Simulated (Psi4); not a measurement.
# SnH2O2 (SMILES [OH][Sn][OH]) at MP2/def2-TZVP (density fitting, core potential, density fitting for correlation, sweep point 3)

What is the vertical ionisation energy of SnH2O2 at MP2/def2-TZVP (density fitting, core potential, density fitting for correlation, sweep point 3)? 

Program for the calculation: Psi4 1.11.

### 1 The system as given

The species is SnH2O2 (5 atoms), meant as a singlet with charge 0. SMILES: `[OH][Sn][OH]`. The shape is that of a PBE0-D4/def2-TZVP optimisation. This is one conformer, not always the lowest.

Bond lengths: O1–Sn2 1.987 Å, Sn2–O3 1.966 Å, O1–H4 0.960 Å, O3–H5 0.964 Å. Angles: O1–Sn2–O3 91.9°, Sn2–O1–H4 116.9°, Sn2–O3–H5 111.9°.

### 2 A single-point energy at MP2/def2-TZVP (density fitting, core potential, density fitting for correlation, sweep point 3)

The input, calc.py:

```python
import psi4

psi4.set_memory('1600 MB')
psi4.set_num_threads(1)
psi4.core.set_output_file('run.log', False)

mol = psi4.geometry("""
0 1
O     -0.984300     0.177800    -0.613800
Sn    -0.153700    -0.943900     0.800900
O      1.561800     0.002900     0.636100
H     -1.901200    -0.005600    -0.831400
H      1.527200     0.695100    -0.033300
symmetry c1
""")

psi4.set_options(dict(basis='def2-TZVP', puream=True, scf_type='df', num_frozen_docc=6))

energy_value, wavefunction = psi4.energy("mp2", return_wfn=True)
print(f'mp2 energy: {energy_value:.10f} Eh')
```

On the command line:

```console
$ python calc.py
```

run.log:

```text
[...]
    !!!  WARNING: ECP capability is in beta. Please check occupations closely.  !!!
[...]
  Running in c1 symmetry.
[...]
  Nuclear repulsion =  127.037901285481269
[...]
  Multiplicity = 1
[...]
  Nalpha       = 20
  Nbeta        = 20
[...]
    Number of basis functions: 124
[...]
 WARNING: Atomic UHF is not converging! Try casting from a smaller basis or call Rob at CCMST.
   -------------------------
[...]
   @DF-RHF iter   1:  -364.07393902922064   -2.11937e+00   6.89868e-03 ADIIS/DIIS
[...]
   @DF-RHF iter  12:  -364.36283778610687   -3.27418e-11   6.95488e-09 DIIS
[...]
    Orbital Energies [Eh]
    ---------------------
    Doubly Occupied:
       1A    -20.532999     2A    -20.526849     3A     -5.870103
       4A     -4.063831     5A     -4.056675     6A     -4.053051
       7A     -1.358970     8A     -1.348710     9A     -1.328841
      10A     -1.324354    11A     -1.317165    12A     -1.275301
      13A     -1.239155    14A     -0.677894    15A     -0.636240
      16A     -0.543070    17A     -0.491026    18A     -0.491007
      19A     -0.465478    20A     -0.367063
[...]
  @DF-RHF Final Energy:  -364.36283778610687
   => Energetics <=
    Nuclear Repulsion Energy =            127.0379012854812686
    One-Electron Energy =                -838.8659156225849074
    Two-Electron Energy =                 347.4651765509968300
    Total Energy =                       -364.3628377861068657
[...]
 Multipole Moments:
 ------------------------------------------------------------------------------------
     Multipole            Electronic (a.u.)      Nuclear  (a.u.)        Total (a.u.)
 ------------------------------------------------------------------------------------
 L = 1.  Multiply by 2.5417464519 to convert [e a0] to [Debye]
 Dipole X            :         -7.2861771            6.3334203           -0.9527568
 Dipole Y            :        -19.1742799           18.6165279           -0.5577520
 Dipole Z            :         15.0322019          -14.9107793            0.1214226
 Magnitude           :                                                    1.1106648
[...]
```

The script printed:

```text
mp2 energy: -365.1558955291 Eh
```

Wall time 5.1 s (1 thread of Intel Xeon Platinum 8259CL at 2.50GHz (Skylake/Cascade Lake), shared host); peak memory 0.24 GiB.

### 3 The doublet cation at the same level

The input, job.py:

```python
import psi4

psi4.set_memory(1600000000)
psi4.set_num_threads(1)
psi4.set_output_file('psi4.out', False)

mol = psi4.geometry("""
1 2
O     -0.984300     0.177800    -0.613800
Sn    -0.153700    -0.943900     0.800900
O      1.561800     0.002900     0.636100
H     -1.901200    -0.005600    -0.831400
H      1.527200     0.695100    -0.033300
symmetry c1
""")

psi4.set_options({
    'basis': 'def2-TZVP',
    'reference': 'uhf',
    'puream': True,
    'scf_type': 'df',
    'num_frozen_docc': 6,
    'maxiter': 150,
})

e, wfn = psi4.energy("mp2", return_wfn=True)
print(f'total energy {e:.8f} hartree = {e * 27.211386:.5f} eV')
```

On the command line:

```console
$ python job.py
```

psi4.out:

```text
[...]
    !!!  WARNING: ECP capability is in beta. Please check occupations closely.  !!!
[...]
  Running in c1 symmetry.
[...]
  Nuclear repulsion =  127.037901285481269
[...]
  Multiplicity = 2
[...]
  Nalpha       = 20
  Nbeta        = 19
[...]
    Number of basis functions: 124
[...]
 WARNING: Atomic UHF is not converging! Try casting from a smaller basis or call Rob at CCMST.
   -------------------------
[...]
   @DF-UHF iter   1:  -363.75890091089752   -1.80433e+00   6.40958e-03 DIIS/ADIIS
[...]
   @DF-UHF iter  23:  -364.03206250914405   -4.46221e-11   9.53295e-09 DIIS
[...]
   @S^2 Observed:                8.389551122E-01
[...]
    Orbital Energies [Eh]
    ---------------------
    Alpha Occupied:
       1A    -20.872072     2A    -20.750056     3A     -6.151188
       4A     -4.343531     5A     -4.339690     6A     -4.332102
       7A     -1.666239     8A     -1.619044     9A     -1.609204
      10A     -1.602925    11A     -1.598520    12A     -1.581618
      13A     -1.479621    14A     -0.975455    15A     -0.900498
      16A     -0.859396    17A     -0.806771    18A     -0.737048
      19A     -0.685829    20A     -0.653410
    Alpha Virtual:
      21A     -0.202538    22A     -0.138976    23A     -0.091071
      24A     -0.024643    25A      0.005539    26A      0.025208
[...]
  @DF-UHF Final Energy:  -364.03206250914405
   => Energetics <=
    Nuclear Repulsion Energy =            127.0379012854812686
    One-Electron Energy =                -828.1496634217296560
    Two-Electron Energy =                 337.0796996271043895
    Total Energy =                       -364.0320625091440547
  UHF NO Occupations:
  HONO-2 :   18  A 1.9991713
  HONO-1 :   19  A 1.9572938
[...]
 Multipole Moments:
 ------------------------------------------------------------------------------------
     Multipole            Electronic (a.u.)      Nuclear  (a.u.)        Total (a.u.)
 ------------------------------------------------------------------------------------
 L = 1.  Multiply by 2.5417464519 to convert [e a0] to [Debye]
 Dipole X            :         -7.8275402            6.3334203           -1.4941199
 Dipole Y            :        -19.0613904           18.6165279           -0.4448625
 Dipole Z            :         14.6947831          -14.9107793           -0.2159961
 Magnitude           :                                                    1.5738333
[...]
```

On the terminal:

```text
total energy -364.78011118 hartree = -9926.17241 eV
```

Run time: 7.8 s. Hardware: 1 thread of Intel Xeon Platinum 8259CL at 2.50GHz (Skylake/Cascade Lake), shared host; peak memory 0.24 GiB.

### 4 Summary of results

At MP2/def2-TZVP (density fitting, core potential, density fitting for correlation, sweep point 3), 6 core orbitals frozen:

| quantity | value |
| --- | --- |
| singlet SnH2O2: total energy | -365.15590 Eh |
| singlet SnH2O2: HOMO energy (Hartree–Fock orbitals) | -9.99 eV |
| singlet SnH2O2: LUMO energy (Hartree–Fock orbitals) | 0.60 eV |
| singlet SnH2O2: HOMO–LUMO gap (Hartree–Fock orbitals) | 10.58 eV |
| singlet SnH2O2: correlation energy (6 core orbitals frozen) | -793.1 mEh |
| doublet cation: total energy | -364.78011 Eh |
| doublet cation: HOMO energy (Hartree–Fock orbitals) (highest over α and β) | -17.60 eV |
| doublet cation: LUMO energy (Hartree–Fock orbitals) (lowest over α and β) | -7.73 eV |
| doublet cation: correlation energy (6 core orbitals frozen) | -748.0 mEh |
| doublet cation: ⟨S²⟩ of the reference determinant | 0.839 |
| vertical ionisation energy (to the doublet cation) | 10.226 eV |

Removing an electron at fixed nuclei costs 10.23 eV (236 kcal/mol).
